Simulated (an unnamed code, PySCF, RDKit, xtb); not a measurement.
**C7H4N2: which of the isomers drawn lies lowest?**

Which of a sample of isomers of C7H4N2 is the most stable in the gas at 298.15 K, and what are its properties? The sample is small against all isomers, and the most stable one of this formula need not be in it.

Plan: many cheap relaxations first (GFN2-xTB), then density-functional screening, relaxation at B3LYP/def2-SVP, vibrations (at GFN2-xTB) and a final energy. The numbers are computed, not measured.

## 1. Possible bonding patterns

Isomers were taken from a list of plausible structures; this is a sample, not all of them. That gives 14 candidates.

```csv
label,SMILES,spin
c005,N#CC#Cc1cc[nH]c1,singlet
c043,C#C[C@@]1(C#N)C[C@H]1C#N,singlet
c129,C#CC/N=C/C#CC#N,singlet
c141,CC#C/C(C#N)=C\C#N,singlet
c223,C#CC(C#N)(C#N)C=C,singlet
c284,C=C=C=CC(C#N)C#N,singlet
c552,C#Cc1cn(C#C)cn1,singlet
c636,N#CC/C=C1C=C\1C#N,singlet
c687,C#C/C(C#N)=C(\C)C#N,singlet
c712,C#C/C=C(\C#N)CC#N,singlet
c885,C#Cn1cccc1C#N,singlet
c936,N#C/C=C/C#CCC#N,singlet
c953,C#C[C@H](C#CC#N)N=C,singlet
c973,N#CC/C=C1C=C/1C#N,singlet
```

Candidates are built by distance geometry, with a force field where one applies, in up to four conformers (letters a to d).

## 2. First filter: tight binding

All 22 starts are relaxed the same way. One of them, c973a (taken from a list of plausible isomers, embedded by distance geometry and MMFF94), in full:

start.xyz reads:

```xyz
13
c973a
C      1.952981    -0.722827     1.551016
C      1.873284     0.152014     0.403712
C      0.943211    -0.388035    -0.636281
C     -0.161384     0.319999    -1.024581
C     -1.261759     0.401912    -1.839704
C     -0.914688     1.407506    -1.115205
C     -1.189031     2.699530    -0.697671
N      1.998122    -1.415906     2.492353
N     -1.478058     3.748332    -0.350124
H      2.900497     0.207134    -0.051234
H      1.656226     1.163048     0.678733
H      1.133914    -1.359568    -1.030748
H     -1.899625    -0.002849    -2.635428
```

Run with:

```sh
$ xtb start.xyz --gfn 2 --opt
```

The log of the run (excerpt; [...] marks lines left out):

```text
* xtb version 6.7.1
[...]
          :  # basis functions                  40          :
[...]
          :  # electrons                        42          :
[...]
          :  Hamiltonian                  GFN2-xTB          :
[...]
          :  net charge                          0          :
          :  unpaired electrons                  0          :
[...]
   *** convergence criteria satisfied after 13 iterations ***
[...]
   *** GEOMETRY OPTIMIZATION CONVERGED AFTER 16 ITERATIONS ***
[...]
   *** convergence criteria satisfied after 3 iterations ***
[...]
         ::                     SUMMARY                     ::
         :::::::::::::::::::::::::::::::::::::::::::::::::::::
         :: total energy             -22.665246812112 Eh    ::
         :: gradient norm              0.000992518649 Eh/a0 ::
         :: HOMO-LUMO gap              2.280689241570 eV    ::
         ::.................................................::
         :: SCC energy               -23.162539163837 Eh    ::
         :: -> isotropic ES            0.017984062917 Eh    ::
         :: -> anisotropic ES          0.002116517978 Eh    ::
         :: -> anisotropic XC          0.041118330697 Eh    ::
         :: -> dispersion             -0.009249521698 Eh    ::
         :: repulsion energy           0.497292351725 Eh    ::
         :: add. restraining           0.000000000000 Eh    ::
         :: total charge               0.000000000000 e     ::
         :::::::::::::::::::::::::::::::::::::::::::::::::::::
[...]
        21        2.0000           -0.3995834             -10.8732 (HOMO)
        22                         -0.3157696              -8.5925 (LUMO)
[...]
          | TOTAL ENERGY              -22.665246812112 Eh   |
          | GRADIENT NORM               0.000992518649 Eh/α |
          | HOMO-LUMO GAP               2.280689241570 eV   |
           -------------------------------------------------
[...]
```

## 3. The minima found

22 of the 22 relaxations converged; 1 ended on a minimum already found. 21 distinct structures remain:

```csv
label,start,SMILES after,spin,energy (kcal/mol)
c005a,drawn,N#CC#Cc1cc[nH]c1,singlet,0.0
c885a,drawn,C#Cn1cccc1C#N,singlet,1.9
c552a,drawn,C#Cc1cn(C#C)cn1,singlet,18.4
c141a,drawn,CC#C/C(C#N)=C\C#N,singlet,37.2
c936a,drawn,N#C/C=C/C#CCC#N,singlet,40.4
c936b,drawn,N#C/C=C/C#CCC#N,singlet,40.5
c687a,drawn,C#C/C(C#N)=C(\C)C#N,singlet,41.7
c043a,drawn,C#C[C@@]1(C#N)C[C@H]1C#N,singlet,43.9
c712b,drawn,C#C/C=C(\C#N)CC#N,singlet,44.0
c712a,drawn,C#C/C=C(\C#N)CC#N,singlet,44.4
c284a,drawn,C=C=C=CC(C#N)C#N,singlet,56.1
c284b,drawn,C=C=C=CC(C#N)C#N,singlet,56.6
c223b,drawn,C#CC(C#N)(C#N)C=C,singlet,58.6
c223a,drawn,C#CC(C#N)(C#N)C=C,singlet,58.6
c636b,drawn,N#CC/C=C1C=C\1C#N,singlet,60.7
c973a,drawn,N#CC/C=C1C=C/1C#N,singlet,61.0
c636a,drawn,N#CC/C=C1C=C\1C#N,singlet,61.3
c973b,drawn,N#CC/C=C1C=C/1C#N,singlet,62.1
c129b,drawn,C#CC/N=C/C#CC#N,singlet,65.9
c953b,drawn,C#C[C@H](C#CC#N)N=C,singlet,71.8
c953a,drawn,C#C[C@H](C#CC#N)N=C,singlet,72.8
```

## 4. Second filter: single points

A choice of the minima (the low ones first, few conformers of a pattern, up to a cap) and the lowest that fell apart get a single point at r2SCAN-D4/def2-SVP on the tight-binding geometry, and one at HF/STO-3G for comparison. The lowest singlets are also tried as triplets at the same geometry (label ending in t). The first, c005a:

input.yaml reads:

```yaml
crystal:
  periodic: [false, false, false]
  atoms:
    - symbol: C
      position_ang: [-4.199509, -2.399216, -1.853038]
    - symbol: C
      position_ang: [-3.084964, -1.634953, -1.738355]
    - symbol: C
      position_ang: [-2.081369, -0.961596, -1.626873]
    - symbol: C
      position_ang: [-0.938892, -0.169072, -1.518308]
    - symbol: C
      position_ang: [-0.625673, 0.972330, -2.307756]
    - symbol: C
      position_ang: [0.576246, 1.440294, -1.865934]
    - symbol: C
      position_ang: [0.102504, -0.338360, -0.625663]
    - symbol: "N"
      position_ang: [-5.144727, -3.049530, -1.948947]
    - symbol: N
      position_ang: [1.005996, 0.641128, -0.850483]
    - symbol: H
      position_ang: [-1.229423, 1.374718, -3.095725]
    - symbol: H
      position_ang: [1.153719, 2.279798, -2.198474]
    - symbol: H
      position_ang: [1.867154, 0.763331, -0.343757]
    - symbol: H
      position_ang: [0.237908, -1.083988, 0.132192]
basis:
  gaussian:
    orbitals: def2-SVP
hamiltonian:
  xc: {name: r2SCAN}
  dispersion: d4
scf:
  lower_state_search: off
```

Run with:

```sh
$ dft run input.yaml --threads 4 --pin off --max-ram 7830MiB --events-out events.jsonl --progress --plain --runs-dir runs
```

The log of the run (excerpt; [...] marks lines left out):

```text
Warning: RAYON_NUM_THREADS=4 ignored (pool sized by the plan → 4); use --threads N
Functional definition: r2SCAN
  name "r2SCAN"
[...]
1682 factors; their error is unknown
[...]
mean field -10287.89825680 eV, -378.0732875495 hartree, gradient 2.4e-6 eV, S^2 0.000000; 0 other end points of the search recorded, 0 dependent functions left out
reference -10287.89826647 eV, -378.0732879047 hartree; 30, 30 occupied and 116, 116 virtual orbitals, 1682 factors
Total energy: -10287.98710060 eV, -378.0765524990 hartree
Checks for a lower state left out: stability, starts, cluster_reference, orbital_swaps, neighbouring_geometries, increment
```

Wall time 2 s (4 threads of Arm Neoverse V1, shared host); peak memory 0.19 GiB.

Relative energies in kcal/mol, each column from its lowest structure that stays in one piece:

```csv
label,SMILES,spin,GFN2-xTB,HF/STO-3G,r2SCAN-D4/def2-SVP
c005a,N#CC#Cc1cc[nH]c1,singlet,0.0,0.0,0.0
c885a,C#Cn1cccc1C#N,singlet,1.9,13.7,21.1
c141a,CC#C/C(C#N)=C\C#N,singlet,37.2,16.5,30.2
c552a,C#Cc1cn(C#C)cn1,singlet,18.4,54.1,53.2
c005at,N#CC#Cc1cc[nH]c1,triplet,–,–,76.5
c141at,CC#C/C(C#N)=C\C#N,triplet,–,–,84.0
c885at,C#Cn1cccc1C#N,triplet,–,–,98.3
```

## 5. Relaxing the best candidates

3 candidates are relaxed at B3LYP/def2-SVP (chosen among the lowest in one piece). The first, c005a:

input.yaml reads:

```yaml
crystal:
  periodic: [false, false, false]
  atoms:
    - {symbol: C, position_ang: [-4.199509, -2.399216, -1.853038]}
    - {symbol: C, position_ang: [-3.084964, -1.634953, -1.738355]}
    - {symbol: C, position_ang: [-2.081369, -0.961596, -1.626873]}
    - {symbol: C, position_ang: [-0.938892, -0.169072, -1.518308]}
    - {symbol: C, position_ang: [-0.625673, 0.972330, -2.307756]}
    - {symbol: C, position_ang: [0.576246, 1.440294, -1.865934]}
    - {symbol: C, position_ang: [0.102504, -0.338360, -0.625663]}
    - {symbol: N, position_ang: [-5.144727, -3.049530, -1.948947]}
    - {symbol: N, position_ang: [1.005996, 0.641128, -0.850483]}
    - {symbol: H, position_ang: [-1.229423, 1.374718, -3.095725]}
    - {symbol: H, position_ang: [1.153719, 2.279798, -2.198474]}
    - {symbol: H, position_ang: [1.867154, 0.763331, -0.343757]}
    - {symbol: H, position_ang: [0.237908, -1.083988, 0.132192]}
basis:
  gaussian: {orbitals: def2-SVP}
total_charge: 0
hamiltonian: {xc: {name: B3LYP}}
scf: {lower_state_search: "off"}
relax: {f_tol: 0.006}
```

Run with:

```sh
$ dft run input.yaml --threads 4 --pin off --max-ram 7830MiB --events-out events.jsonl --progress --plain --runs-dir runs
```

The log of the run (excerpt; [...] marks lines left out):

```text
Warning: RAYON_NUM_THREADS=4 ignored (pool sized by the plan → 4); use --threads N
[...]
Functional definition: B3LYP
  name "B3LYP"
[...]
1706 factors; integrals over basis functions are off by at most 3.8e-4 eV
[...]
mean field -10293.91601581 eV, -378.2944361143 hartree, gradient 4.6e-6 eV, S^2 0.000000; 0 other end points of the search recorded, 0 dependent functions left out
[...]
Atom 9 at    -1.216883     1.417553    -3.122486 Å, force    -0.000037    -0.000156     0.000070 eV/Å
Atom 10 at     1.198524     2.309795    -2.196554 Å, force    -0.000284     0.000111    -0.000079 eV/Å
Atom 11 at     1.879842     0.754148    -0.329466 Å, force     0.000512     0.000109    -0.000379 eV/Å
Atom 12 at     0.237694    -1.097325     0.145885 Å, force    -0.000085     0.000316     0.000140 eV/Å
Dipole moment:     1.448434     0.791730     0.327530 e Å
Checks for a lower state left out: stability, starts, cluster_reference, orbital_swaps, neighbouring_geometries, increment
```

Wall time 18 s (4 threads of Arm Neoverse V1, shared host); peak memory 0.38 GiB.

Energy change by step (eV): 0.0000, -0.0724, -0.0769, -0.0770, -0.0771, -0.0772, -0.0772, -0.0772.

After the run. Bond lengths: C1–C2 1.373 Å, C2–C3 1.223 Å, C3–C4 1.413 Å, C4–C5 1.440 Å, C5–C6 1.375 Å, C4–C7 1.397 Å, C1–N8 1.167 Å, C6–N9 1.378 Å, C7–N9 1.361 Å, C5–H10 1.087 Å, C6–H11 1.087 Å, N9–H12 1.012 Å, C7–H13 1.087 Å. Some angles: C1–C2–C3 179.8°, C2–C1–N8 179.9°, C2–C3–C4 179.5°, C3–C4–C5 127.2°, C3–C4–C7 126.0°, C5–C4–C7 106.8°, C4–C5–C6 107.1°, C5–C6–N9 108.0°, C4–C7–N9 107.6°, C6–N9–C7 110.4°.

## 6. The relaxed candidates

```csv
label,spin,r2SCAN-D4/def2-SVP (kcal/mol),"B3LYP/def2-SVP, relaxed (kcal/mol)",time
c005a,singlet,0.0,0.0,18 s
c885a,singlet,21.1,19.8,19 s
c141a,singlet,30.2,24.2,20 s
```

c005a: Bond lengths: C1–C2 1.373 Å, C2–C3 1.223 Å, C3–C4 1.413 Å, C4–C5 1.440 Å, C5–C6 1.375 Å, C4–C7 1.397 Å, C1–N8 1.167 Å, C6–N9 1.378 Å, C7–N9 1.361 Å, C5–H10 1.087 Å, C6–H11 1.087 Å, N9–H12 1.012 Å, C7–H13 1.087 Å. Some angles: C1–C2–C3 179.8°, C2–C1–N8 179.9°, C2–C3–C4 179.5°, C3–C4–C5 127.2°, C3–C4–C7 126.0°, C5–C4–C7 106.8°, C4–C5–C6 107.1°, C5–C6–N9 108.0°, C4–C7–N9 107.6°, C6–N9–C7 110.4°.

c885a: Bond lengths: C1–C2 1.210 Å, C3–C4 1.378 Å, C4–C5 1.421 Å, C5–C6 1.386 Å, C6–C7 1.418 Å, C2–N8 1.353 Å, C3–N8 1.384 Å, C6–N8 1.404 Å, C7–N9 1.162 Å, C1–H10 1.073 Å, C3–H11 1.087 Å, C4–H12 1.088 Å, C5–H13 1.088 Å. Some angles: C1–C2–N8 179.8°, C3–C4–C5 107.7°, C4–C3–N8 108.6°, C4–C5–C6 107.7°, C5–C6–C7 130.2°, C5–C6–N8 107.6°, C7–C6–N8 122.1°, C6–C7–N9 179.1°, C2–N8–C3 125.6°, C2–N8–C6 126.0°.

c141a: Bond lengths: C1–C2 1.454 Å, C2–C3 1.216 Å, C3–C4 1.423 Å, C4–C5 1.443 Å, C4–C6 1.367 Å, C6–C7 1.422 Å, C5–N8 1.160 Å, C7–N9 1.162 Å, C1–H10 1.102 Å, C1–H11 1.102 Å, C1–H12 1.102 Å, C6–H13 1.093 Å. Some angles: C1–C2–C3 179.6°, C2–C3–C4 179.2°, C3–C4–C5 117.0°, C3–C4–C6 124.4°, C5–C4–C6 118.6°, C4–C5–N8 179.4°, C4–C6–C7 123.1°, C6–C7–N9 178.3°, C2–C1–H10 110.8°, C2–C1–H11 110.8°.

## 7. Vibrations and thermal terms

The lowest few in one piece go on as finalists. In this search the thermal terms come from GFN2-xTB at its own nearest minimum. The first, c005a:

start.xyz reads:

```xyz
13
c005a
C     -4.228868    -2.434969    -1.844196
C     -3.103931    -1.656280    -1.734866
C     -2.100346    -0.965038    -1.634582
C     -0.944769    -0.158582    -1.528627
C     -0.614772     0.997330    -2.320789
C      0.598735     1.463119    -1.871189
C      0.102277    -0.340430    -0.622570
N     -5.184662    -3.097644    -1.936120
N      1.016129     0.643207    -0.845563
H     -1.216883     1.417553    -3.122486
H      1.198524     2.309795    -2.196554
H      1.879842     0.754148    -0.329466
H      0.237694    -1.097325     0.145885
```

Run with:

```sh
$ xtb start.xyz --gfn 2 --ohess tight
```

The log of the run (excerpt; [...] marks lines left out):

```text
[...]
         ::                     SUMMARY                     ::
         :::::::::::::::::::::::::::::::::::::::::::::::::::::
         :: total energy             -22.762415550305 Eh    ::
         :: gradient norm              0.000331679157 Eh/a0 ::
         :: HOMO-LUMO gap              3.466938026290 eV    ::
         ::.................................................::
         :: SCC energy               -23.261735600579 Eh    ::
         :: -> isotropic ES            0.012273914946 Eh    ::
         :: -> anisotropic ES          0.005024135062 Eh    ::
         :: -> anisotropic XC          0.029997751361 Eh    ::
         :: -> dispersion             -0.009632408668 Eh    ::
         :: repulsion energy           0.499320050274 Eh    ::
         :: add. restraining           0.000000000000 Eh    ::
         :: total charge               0.000000000000 e     ::
         :::::::::::::::::::::::::::::::::::::::::::::::::::::
[...]
          | TOTAL ENERGY              -22.762415550299 Eh   |
          | TOTAL ENTHALPY            -22.664750111974 Eh   |
          | TOTAL FREE ENERGY         -22.706575783019 Eh   |
          | GRADIENT NORM               0.000331551153 Eh/α |
[...]
```

## 8. Zero-point energy and free-energy terms

As xtb prints them, at 298.15 K, with its own treatment of low modes:

```csv
label,SMILES,spin,lowest mode (cm⁻¹),zero-point (kcal/mol),G − E (kcal/mol)
c005a,N#CC#Cc1cc[nH]c1,singlet,72,55.7,35.0
c885a,C#Cn1cccc1C#N,singlet,95,55.0,34.6
c141a,CC#C/C(C#N)=C\C#N,singlet,23,53.2,30.7
```

## 9. The final energy

Each finalist gets a single point at CCSD(T)/def2-SVP + MP2/def2-TZVPP - MP2/def2-SVP.

c005a, CCSD(T)/def2-SVP:

input.yaml reads:

```yaml
crystal:
  periodic: [false, false, false]
  atoms:
    - {symbol: C, position_ang: [-4.228868, -2.434969, -1.844196]}
    - {symbol: C, position_ang: [-3.103931, -1.656280, -1.734866]}
    - {symbol: C, position_ang: [-2.100346, -0.965038, -1.634582]}
    - {symbol: C, position_ang: [-0.944769, -0.158582, -1.528627]}
    - {symbol: C, position_ang: [-0.614772, 0.997330, -2.320789]}
    - {symbol: C, position_ang: [0.598735, 1.463119, -1.871189]}
    - {symbol: C, position_ang: [0.102277, -0.340430, -0.622570]}
    - {symbol: "N", position_ang: [-5.184662, -3.097644, -1.936120]}
    - {symbol: "N", position_ang: [1.016129, 0.643207, -0.845563]}
    - {symbol: H, position_ang: [-1.216883, 1.417553, -3.122486]}
    - {symbol: H, position_ang: [1.198524, 2.309795, -2.196554]}
    - {symbol: H, position_ang: [1.879842, 0.754148, -0.329466]}
    - {symbol: H, position_ang: [0.237694, -1.097325, 0.145885]}
basis:
  gaussian: {orbitals: def2-SVP}
correlation: {method: ccsd_t, frozen_orbitals: {C: 1, H: 0, "N": 1}}
```

Run with:

```sh
$ dft run input.yaml --threads 4 --pin off --max-ram 7830MiB --events-out events.jsonl --progress --plain --runs-dir runs
```

The log of the run (excerpt; [...] marks lines left out):

```text
Warning: RAYON_NUM_THREADS=4 ignored (pool sized by the plan → 4); use --threads N
Functional definition: HF
  name "HF"
[...]
1517 factors; integrals over basis functions are off by at most 1.1e-3 eV
[...]
mean field -10229.73513813 eV, -375.9358323628 hartree, gradient 1.5e-6 eV, S^2 0.000000; 0 other end points of the search recorded, 0 dependent functions left out; unrestricted orbitals would lower it
9 core orbitals not correlated: weight in the atoms' cores, before any rotation towards them, 1.000 or more for the frozen orbitals, at most 0.000 for the correlated occupied ones
reference -10229.73513813 eV, -375.9358323628 hartree; 21, 21 occupied and 116, 116 virtual orbitals, 1517 factors
second order -32.95932846 eV of doubles, -0.00000000 eV of singles
cycle   1  -32.31573617 eV  change    6.4e-1 eV  update   1.6e-1
[...]
cycle  11  -33.63286010 eV  change    5.0e-5 eV  update   1.5e-5
perturbative correction -1.59040464 eV, -0.0584462925 hartree
Total energy: -10264.95840287 eV, -377.2302634668 hartree
```

Run time: 41 s. Hardware: 4 threads of Arm Neoverse V1, shared host; peak memory 1.4 GiB.

## 10. c005a at MP2/def2-TZVPP

input.yaml: that of step 9 with these lines changed.

```diff
@@ -10,4 +10,4 @@
     - {symbol: C, position_ang: [0.102277, -0.340430, -0.622570]}
-    - {symbol: "N", position_ang: [-5.184662, -3.097644, -1.936120]}
-    - {symbol: "N", position_ang: [1.016129, 0.643207, -0.845563]}
+    - {symbol: N, position_ang: [-5.184662, -3.097644, -1.936120]}
+    - {symbol: N, position_ang: [1.016129, 0.643207, -0.845563]}
     - {symbol: H, position_ang: [-1.216883, 1.417553, -3.122486]}
@@ -17,3 +17,3 @@
 basis:
-  gaussian: {orbitals: def2-SVP}
-correlation: {method: ccsd_t, frozen_orbitals: {C: 1, H: 0, "N": 1}}
+  gaussian: {orbitals: def2-TZVPP}
+correlation: {method: mp2, frozen_orbitals: {C: 1, H: 0, "N": 1}}
```

Run with:

```sh
$ dft run input.yaml --threads 4 --pin off --max-ram 7830MiB --events-out events.jsonl --progress --plain --runs-dir runs
```

The log of the run (excerpt; [...] marks lines left out):

```text
Warning: RAYON_NUM_THREADS=4 ignored (pool sized by the plan → 4); use --threads N
[... 2 set-up lines as earlier in the session ...]
[...]
2078 factors; integrals over basis functions are off by at most 9.4e-4 eV
[...]
mean field -10241.14746570 eV, -376.3552276656 hartree, gradient 2.5e-6 eV, S^2 0.000000; 0 other end points of the search recorded, 0 dependent functions left out; unrestricted orbitals would lower it
9 core orbitals not correlated: weight in the atoms' cores, before any rotation towards them, 1.000 or more for the frozen orbitals, at most 0.000 for the correlated occupied ones
reference -10241.14746570 eV, -376.3552276656 hartree; 21, 21 occupied and 305, 305 virtual orbitals, 2078 factors
second order -39.84505140 eV of doubles, -0.00000000 eV of singles
Total energy: -10280.99251710 eV, -377.8195062965 hartree
```

Wall time 12 s (4 threads of Arm Neoverse V1, shared host); peak memory 1.1 GiB.

## 11. c885a at CCSD(T)/def2-SVP

input.yaml reads:

```yaml
basis:
  gaussian: {orbitals: def2-SVP}
crystal:
  periodic: [false, false, false]
  atoms:
    - {symbol: C, position_ang: [-2.357995, -0.674001, -4.083251]}
    - {symbol: C, position_ang: [-1.831687, -0.348333, -3.043733]}
    - {symbol: C, position_ang: [-1.325110, 1.258245, -1.285823]}
    - {symbol: C, position_ang: [-0.594266, 1.238082, -0.118190]}
    - {symbol: C, position_ang: [-0.036742, -0.062127, 0.019847]}
    - {symbol: C, position_ang: [-0.441565, -0.811979, -1.072742]}
    - {symbol: C, position_ang: [-0.162543, -2.160240, -1.412286]}
    - {symbol: "N", position_ang: [-1.241238, 0.011460, -1.880876]}
    - {symbol: N, position_ang: [0.076222, -3.267070, -1.675381]}
    - {symbol: H, position_ang: [-2.822166, -0.969589, -5.004915]}
    - {symbol: H, position_ang: [-1.904788, 2.046267, -1.759606]}
    - {symbol: H, position_ang: [-0.472154, 2.073107, 0.567991]}
    - {symbol: H, position_ang: [0.595431, -0.428230, 0.825500]}
total_charge: 0
correlation: {method: ccsd_t, frozen_orbitals: {C: 1, H: 0, "N": 1}}
```

Run with:

```sh
$ dft run input.yaml --threads 4 --pin off --max-ram 7830MiB --events-out events.jsonl --progress --plain --runs-dir runs
```

The log of the run (excerpt; [...] marks lines left out):

```text
Warning: RAYON_NUM_THREADS=4 ignored (pool sized by the plan → 4); use --threads N
[... 2 set-up lines as earlier in the session ...]
[...]
1516 factors; integrals over basis functions are off by at most 1.3e-3 eV
[...]
mean field -10229.04509093 eV, -375.9104735958 hartree, gradient 1.8e-6 eV, S^2 0.000000; 0 other end points of the search recorded, 0 dependent functions left out; unrestricted orbitals would lower it
9 core orbitals not correlated: weight in the atoms' cores, before any rotation towards them, 1.000 or more for the frozen orbitals, at most 0.000 for the correlated occupied ones
reference -10229.04509093 eV, -375.9104735958 hartree; 21, 21 occupied and 116, 116 virtual orbitals, 1516 factors
second order -32.83637013 eV of doubles, -0.00000000 eV of singles
cycle   1  -32.30188699 eV  change    5.3e-1 eV  update   1.6e-1
[...]
cycle  11  -33.61502227 eV  change    7.9e-6 eV  update   1.2e-5
perturbative correction -1.56803711 eV, -0.0576243011 hartree
Total energy: -10264.22815031 eV, -377.2034271800 hartree
```

Wall time 41 s (4 threads of Arm Neoverse V1, shared host); peak memory 1.4 GiB.

For c005a, c885a, c141a the log finds that unrestricted Hartree-Fock orbitals lie lower, a sign to watch the closed-shell reference there.

(Part 1 of 2 ends here.)
